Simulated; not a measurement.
# ZrO2: the cost of one run

Method: DFT PBE+D3(BJ), scalar-relativistic, plane waves, PAW.

17 further runs of the same task are left out: 17 set aside as unsound or not needed.

### Step 1. The system as given

It takes space group P-6m2 (No. 187, hexagonal). Conventional cell: a = 3.084 Å, b = 3.084 Å, c = 32.000 Å, α = 90.00°, β = 90.00°, γ = 120.00°. Around Zr (site symmetry -6m2) lie 6 O at 2.29 Å. Around O (site symmetry 3m) lie 3 Zr at 2.29 Å.

Coordinates:

```
CELL_PARAMETERS angstrom
3.08363 0.00000 0.00000
-1.54181 2.67050 0.00000
0.00000 0.00000 32.00000
ATOMIC_POSITIONS crystal
Zr 0.00000 0.00000 0.50000
O 0.33333 0.66667 0.54523
O 0.33333 0.66667 0.45477
```

### Step 5. The grid

Atoms count from 1 in the order of the input.

The lattice constant and the thickness of a sheet are varied, nothing relaxed.

- lattice constant a of the sheet (both vectors scaled alike): 7 values from 2.977 to 3.290 Å
- thickness: height of O2 above O3, all heights scaled alike: 7 values from 2.180 to 2.484 Å

Nothing else is relaxed. Points are written as (first, second).

(The set-up runs are not shown.)

### Step 6. The run at (3.082 Å, 2.281 Å)

Along c the cell is not periodic, so the sheet has no images above or below.

The input, input.yaml:

```yaml
crystal:
  lattice:
    - [3.082, 0.0, 0.0]
    - [-1.541, 2.6690902945, 0.0]
    - [0.0, 0.0, 32.0]
  atoms:
    - { symbol: Zr, position: [0.0, 0.0, 0.5] }
    - { symbol: O, position: [0.3333333333, 0.6666666667, 0.535640625] }
    - { symbol: O, position: [0.3333333333, 0.6666666667, 0.464359375] }
  periodic: [true, true, false]
basis:
  ecutwfc: 420
kpoints:
  mp_grid: { grid: [12, 12, 1] }
hamiltonian:
  xc: pbe
  pseudopotentials: { kind: paw, paw: { folder: soft_1 } }
  dispersion: d3bj
scf:
  occupations: { method: gaussian, width: 0.02 }
output:
  forces: true
  stress: true
  eigenvalues: true
```

On the command line:

```console
$ dft run input.yaml --threads 1 --pin off --max-ram 3072MiB --backend cpu --events-out ev --progress --plain --runs-dir out
```

**Question.** How long does this run take on 1 thread of Arm Neoverse V2, shared host, and how much memory does it need?

About 9.8 s, with a peak of 0.41 GiB.
